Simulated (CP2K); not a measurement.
# PBE/TZV2P-MOLOPT-PBE-GTH (core potential) run of C2H7Ga (SMILES [CH3][GaH][CH3])

What is the energy change on altering one bond length of C2H7Ga at PBE/TZV2P-MOLOPT-PBE-GTH (core potential)? 

Program for the calculation: CP2K 2026.2.

## 1. Starting point

The species is C2H7Ga (10 atoms), meant as a singlet with charge 0. As SMILES, `[CH3][GaH][CH3]`. The coordinates come from a PBE0-D4/def2-TZVP relaxation.

Bond lengths: C1–Ga2 1.971 Å, Ga2–C3 1.971 Å, C1–H4 1.096 Å, C1–H5 1.091 Å, C1–H6 1.092 Å, Ga2–H7 1.579 Å, C3–H8 1.096 Å, C3–H9 1.091 Å, C3–H10 1.092 Å. Some angles: C1–Ga2–C3 120.1°, C1–Ga2–H7 120.0°, C3–Ga2–H7 119.9°, Ga2–C1–H4 109.0°, Ga2–C1–H5 112.5°, Ga2–C1–H6 111.5°, Ga2–C3–H8 109.0°, Ga2–C3–H9 112.5°, Ga2–C3–H10 111.5°, H4–C1–H5 107.5°.

## 2. A single-point energy at PBE/TZV2P-MOLOPT-PBE-GTH (core potential)

The input, molecule.inp:

```
&GLOBAL
    PROJECT_NAME molecule
    RUN_TYPE ENERGY
    PRINT_LEVEL MEDIUM
&END

&FORCE_EVAL
    METHOD QS
    &DFT
        BASIS_SET_FILE_NAME BASIS_MOLOPT_UZH
        POTENTIAL_FILE_NAME POTENTIAL_UZH
        ! Quickstep
        &QS
            METHOD GPW
            EPS_DEFAULT 1.0E-10
        &END
        &MGRID
            CUTOFF 400
            REL_CUTOFF 50
            NGRIDS 4
        &END
        ! cluster boundary conditions
        &POISSON
            PERIODIC NONE
            POISSON_SOLVER MULTIPOLE
        &END
        &SCF
            SCF_GUESS ATOMIC
            EPS_SCF 1.0E-06
            MAX_SCF 30
            &OT
                MINIMIZER DIIS
                PRECONDITIONER FULL_SINGLE_INVERSE
            &END
            &OUTER_SCF
                EPS_SCF 1.0E-06
                MAX_SCF 8
            &END
        &END
        ! exchange and correlation
        &XC
            &XC_FUNCTIONAL PBE
            &END
        &END
        &PRINT
            &MOMENTS
                PERIODIC F
                REFERENCE COM
                MAX_MOMENT 1
            &END
            &MO_CUBES
                NLUMO 1
                NHOMO -1
                WRITE_CUBE F
            &END
            &HIRSHFELD OFF
            &END
        &END
    &END
    &SUBSYS
        &CELL
            ABC 10.8 11.1 10.5
            PERIODIC NONE
        &END
        &COORD
            C     -1.063400     1.142800    -0.711800
            Ga     0.649000     0.266100    -0.281300
            C      0.681500    -1.321500     0.886900
            H     -1.533700     0.614200    -1.548200
            H     -0.935400     2.183800    -1.011500
            H     -1.759700     1.095200     0.128600
            H      1.997300     0.836500    -0.872600
            H      0.687700    -0.994000     1.932300
            H      1.569300    -1.935900     0.730500
            H     -0.209600    -1.938300     0.750100
        &END
        &TOPOLOGY
            &CENTER_COORDINATES
            &END
        &END
        &KIND C
            BASIS_SET TZV2P-MOLOPT-PBE-GTH-q4
            POTENTIAL GTH-PBE-q4
        &END
        &KIND Ga
            BASIS_SET TZV2P-MOLOPT-PBE-GTH-q13
            POTENTIAL GTH-PBE-q13
        &END
        &KIND H
            BASIS_SET TZV2P-MOLOPT-PBE-GTH-q1
            POTENTIAL GTH-PBE-q1
        &END
    &END
&END
```

On the command line:

```bash
$ OMP_NUM_THREADS=1 cp2k.psmp -i molecule.inp > molecule.out 2>&1
```

Standard output:

```text
CP2K| version string:                                       CP2K version 2026.2
[...]
 GLOBAL| Method name                                                        CP2K
[...]
 GLOBAL| Run type                                                         ENERGY
[...]
 DFT| Spin restricted Kohn-Sham (RKS) calculation                            RKS
 DFT| Multiplicity                                                             1
[...]
 DFT| Charge                                                                   0
[...]
 FUNCTIONAL| PBE:
 QS| Method:                                                                 GPW
[...]
 QS| Density cutoff [a.u.]:                                                200.0
[...]
 QS| Relative density cutoff [a.u.]:                                        25.0
[...]
                             - Atoms:                                         10
[...]
                             - Spherical basis functions:                    197
[...]
 Number of electrons:                                                         28
[...]
     1 OT DIIS     0.80E-01    2.6     0.13644391       -87.1696443011 -8.72E+01
[...]
     4 OT DIIS     0.80E-01    2.7     0.00000034       -90.0897013688 -4.70E-10
  *** SCF run converged in     4 steps ***
[...]
  Overlap energy of the core charge distribution:               0.00000187286428
  Self energy of the core charge distribution:               -133.80143626408358
  Core Hamiltonian energy:                                     41.03424181859331
  Hartree energy:                                              18.83361951430297
  Exchange-correlation energy:                                -16.15612831048786
  Total energy:                                               -90.08970136881088
[...]
                     Mulliken Population Analysis
 #  Atom  Element  Kind  Atomic population                           Net charge
       1     C        1          3.985143                              0.014857
       2     Ga       2         12.882850                              0.117150
       3     C        1          3.986823                              0.013177
       4     H        3          1.019284                             -0.019284
       5     H        3          1.004506                             -0.004506
       6     H        3          1.009611                             -0.009611
       7     H        3          1.080276                             -0.080276
       8     H        3          1.018045                             -0.018045
       9     H        3          1.004364                             -0.004364
      10     H        3          1.009097                             -0.009097
 # Total charge                             28.000000                  0.000000
[...]
  Dipole moment [Debye]
    X= -0.5947124E+00 Y= -0.2524444E+00 Z=  0.2662157E+00  Total=      0.6987716
[...]
 HOMO - LUMO gap [eV] :    4.675595
 ENERGY| Total FORCE_EVAL ( QS ) energy [hartree]            -90.089701368810879
[...]
```

It took 97 s on 1 thread of Intel Xeon Platinum 8259CL at 2.50GHz (Skylake/Cascade Lake), shared host; peak memory 1 GiB.

## 3. The distorted shape at the same level

The input, molecule.xyz:

```xyz
10

C     -0.828242     1.407109    -0.293585
Ga     0.884158     0.530409     0.136915
C      0.916658    -1.057191     1.305115
H     -1.533700     0.614200    -1.548200
H     -0.700242     2.448109    -0.593285
H     -1.524542     1.359509     0.546815
H      2.232458     1.100809    -0.454385
H      0.922858    -0.729691     2.350515
H      1.804458    -1.671591     1.148715
H      0.025558    -1.673991     1.168315
```

The input, qs.inp:

```
&GLOBAL
 PROJECT qs
 RUN_TYPE ENERGY
 PRINT_LEVEL MEDIUM
&END GLOBAL

&FORCE_EVAL
 METHOD QUICKSTEP
 &DFT
  BASIS_SET_FILE_NAME BASIS_MOLOPT_UZH
  POTENTIAL_FILE_NAME POTENTIAL_UZH
  &QS
   METHOD GPW
   EPS_DEFAULT 1.0E-10
  &END QS
  &MGRID
   CUTOFF 400
   REL_CUTOFF 50
   NGRIDS 4
  &END MGRID
  &POISSON
   PERIODIC NONE
   POISSON_SOLVER MULTIPOLE
  &END POISSON
  &SCF
   SCF_GUESS ATOMIC
   EPS_SCF 1.0E-06
   MAX_SCF 80
   ADDED_MOS 3
   &DIAGONALIZATION
    ALGORITHM STANDARD
   &END DIAGONALIZATION
   &MIXING
    METHOD BROYDEN_MIXING
    ALPHA 0.3
    NBUFFER 8
   &END MIXING
  &END SCF
  &XC
   &XC_FUNCTIONAL PBE
   &END XC_FUNCTIONAL
  &END XC
  &PRINT
   &MOMENTS
    PERIODIC F
    REFERENCE COM
    MAX_MOMENT 1
   &END MOMENTS
   &MO ON
    ENERGIES T
    OCCUPATION_NUMBERS T
    NDIGITS 6
    &EACH
     QS_SCF 0
    &END EACH
    ADD_LAST NUMERIC
   &END MO
   &HIRSHFELD OFF
   &END HIRSHFELD
  &END PRINT
 &END DFT
 &SUBSYS
  &CELL
   ABC 10.8 11.1 10.9
   PERIODIC NONE
  &END CELL
  &TOPOLOGY
   COORD_FILE_NAME molecule.xyz
   COORD_FILE_FORMAT XYZ
   &CENTER_COORDINATES
   &END CENTER_COORDINATES
  &END TOPOLOGY
  &KIND C
   BASIS_SET TZV2P-MOLOPT-PBE-GTH-q4
   POTENTIAL GTH-PBE-q4
  &END KIND
  &KIND Ga
   BASIS_SET TZV2P-MOLOPT-PBE-GTH-q13
   POTENTIAL GTH-PBE-q13
  &END KIND
  &KIND H
   BASIS_SET TZV2P-MOLOPT-PBE-GTH-q1
   POTENTIAL GTH-PBE-q1
  &END KIND
 &END SUBSYS
&END FORCE_EVAL
```

On the command line:

```bash
$ OMP_NUM_THREADS=1 cp2k.psmp -i qs.inp -o qs.out
```

Standard output, cut to the lines that bear on the results:

```text
CP2K| version string:                                       CP2K version 2026.2
[...]
 GLOBAL| Method name                                                        CP2K
[...]
 GLOBAL| Run type                                                         ENERGY
[...]
 DFT| Spin restricted Kohn-Sham (RKS) calculation                            RKS
 DFT| Multiplicity                                                             1
[...]
 DFT| Charge                                                                   0
[...]
 FUNCTIONAL| PBE:
 QS| Method:                                                                 GPW
[...]
 QS| Density cutoff [a.u.]:                                                200.0
[...]
 QS| Relative density cutoff [a.u.]:                                        25.0
[...]
                             - Atoms:                                         10
[...]
                             - Spherical basis functions:                    197
[...]
 Number of electrons:                                                         28
[...]
     1 NoMix/Diag. 0.30E+00    2.8     1.21648278       -89.3994013986 -8.94E+01
[...]
    24 Broy./Diag. 0.30E+00    4.3     0.00000039       -90.0206023878  2.08E-08
  *** SCF run converged in    24 steps ***
[...]
  Overlap energy of the core charge distribution:               0.00000159577593
  Self energy of the core charge distribution:               -133.80143626408358
  Core Hamiltonian energy:                                     40.72905727338033
  Hartree energy:                                              19.08031845421165
  Exchange-correlation energy:                                -16.02854344709163
  Total energy:                                               -90.02060238780730
[...]
                     Mulliken Population Analysis
 #  Atom  Element  Kind  Atomic population                           Net charge
       1     C        1          4.060812                             -0.060812
       2     Ga       2         12.915339                              0.084661
       3     C        1          3.986097                              0.013903
       4     H        3          0.943921                              0.056079
[...]
  Dipole moment [Debye]
    X= -0.3593146E+00 Y= -0.5360003E-01 Z=  0.6315768E+00  Total=      0.7286078
 ENERGY| Total FORCE_EVAL ( QS ) energy [hartree]            -90.020602387807301
[...]
```

Run time: 94 s. Hardware: 1 thread of Intel Xeon Platinum 8259CL at 2.50GHz (Skylake/Cascade Lake), shared host; peak memory 1.8 GiB.

## 4. What came out

Level: PBE/TZV2P-MOLOPT-PBE-GTH (core potential).

| quantity | value |
| --- | --- |
| first shape: total energy | -90.08970 Eh |
| first shape: dipole moment | 0.70 D |
| first shape: HOMO energy | -6.42 eV |
| first shape: LUMO energy | -1.74 eV |
| first shape: HOMO–LUMO gap | 4.68 eV |
| distorted shape: total energy | -90.02060 Eh |
| distorted shape: dipole moment | 0.73 D |
| distorted shape: HOMO energy | -6.51 eV |
| distorted shape: LUMO energy | -2.11 eV |
| distorted shape: HOMO–LUMO gap | 4.40 eV |
| energy change with the C1–H4 bond stretched from 1.096 to 1.643 Å | 1.880 eV |

**Reading.** With the C1–H4 bond stretched from 1.096 to 1.643 Å the energy rises by 1.88 eV (43 kcal/mol). The first shape isn't relaxed at this level, so the change isn't measured from a minimum.
